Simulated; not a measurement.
# C2H5ClF2Si: two torsions

Computed with an electronic-structure code. Level: RKS SPW92 (LDA)/def2-SVP.

## Step 1: The starting structure

11 atoms, charge 0, spin multiplicity 1.

Atoms are counted from 1 here; the program's logs count them from 0.

Bond lengths: F1–C2 1.398 Å, C2–Si3 1.898 Å, C2–H7 1.114 Å, C2–H8 1.114 Å, Si3–F4 1.646 Å, Si3–C5 1.889 Å, Si3–H9 1.499 Å, C5–Cl6 1.813 Å, C5–H10 1.108 Å, C5–H11 1.107 Å. Angles: F1–C2–Si3 107.9°, F1–C2–H7 109.4°, F1–C2–H8 109.3°, Si3–C2–H7 112.2°, Si3–C2–H8 110.3°, H7–C2–H8 107.7°, C2–Si3–F4 109.0°, C2–Si3–C5 107.4°, C2–Si3–H9 112.2°, F4–Si3–C5 108.1°, F4–Si3–H9 108.0°, C5–Si3–H9 111.9°, Si3–C5–Cl6 106.0°, Si3–C5–H10 110.9°, Si3–C5–H11 114.3°, Cl6–C5–H10 107.9°, Cl6–C5–H11 108.4°, H10–C5–H11 109.1°.

Coordinates:

```
atom    x (Å)    y (Å)    z (Å)
  F1  -1.1448  -1.2280   1.2993
  C2  -1.4352  -0.5908   0.0891
 Si3  -0.1568   0.7894  -0.1657
  F4  -0.3835   1.9484   0.9804
  C5   1.5534   0.0319   0.0952
 Cl6   1.7900  -1.1459  -1.2624
  H7  -2.4776  -0.1986   0.1173
  H8  -1.3746  -1.3313  -0.7411
  H9  -0.2826   1.4375  -1.5112
 H10   1.5934  -0.5329   1.0476
 H11   2.3838   0.7633   0.0720
```

This geometry comes from a loose relaxation at PBE in a small basis, which is not shown.

## Step 3: Setting up the map

The axes are (1) dihedral F1–C2–Si3–C5: 12 values from −180 to 150 °, periodic; (2) dihedral C2–Si3–C5–Cl6: 12 values from −180 to 150 °, periodic.

Energies count from the relaxed molecule at the same level. Points are written as (first, second).

(The set-up runs are not shown.)

## Step 4: The run at (30°, −120°)

Input file input.yaml:

```yaml
crystal:
  periodic: [false, false, false]
  atoms:
    - { symbol: F, position_ang: [-0.731975, -1.136868, -0.295834] }
    - { symbol: C, position_ang: [-1.589167, -0.099763, -0.004178] }
    - { symbol: Si, position_ang: [0.030877, 0.666768, 0.555483] }
    - { symbol: F, position_ang: [0.286158, 0.319796, 2.118567] }
    - { symbol: C, position_ang: [1.16888, -0.210655, -0.635226] }
    - { symbol: Cl, position_ang: [2.326256, -1.13262, 0.367658] }
    - { symbol: H, position_ang: [-2.228805, -0.452734, 0.833949] }
    - { symbol: H, position_ang: [-2.215729, -0.004405, -0.919004] }
    - { symbol: H, position_ang: [-0.021024, 2.165738, 0.378318] }
    - { symbol: H, position_ang: [1.955649, 0.559182, -0.802561] }
    - { symbol: H, position_ang: [0.854814, -0.452977, -1.670567] }
basis:
  gaussian: { orbitals: def2-SVP }
hamiltonian:
  xc: lda
output:
  forces: true
relax:
  f_tol: 0.02
  max_steps: 50
  escape_saddle: false
  constraints: [{ sites: [0, 1, 2, 4] }, { sites: [1, 2, 4, 5] }]
scf:
  lower_state_search: "off"
```

Launch:

```console
> dft run input.yaml --threads 1 --pin off --max-ram 2560MiB --backend cpu --events-out ev --progress --plain --runs-dir out
```

Q: Estimate wall time and peak memory on 1 thread of Arm Neoverse V2, shared host.

About 15 s, with a peak of 0.14 GiB.
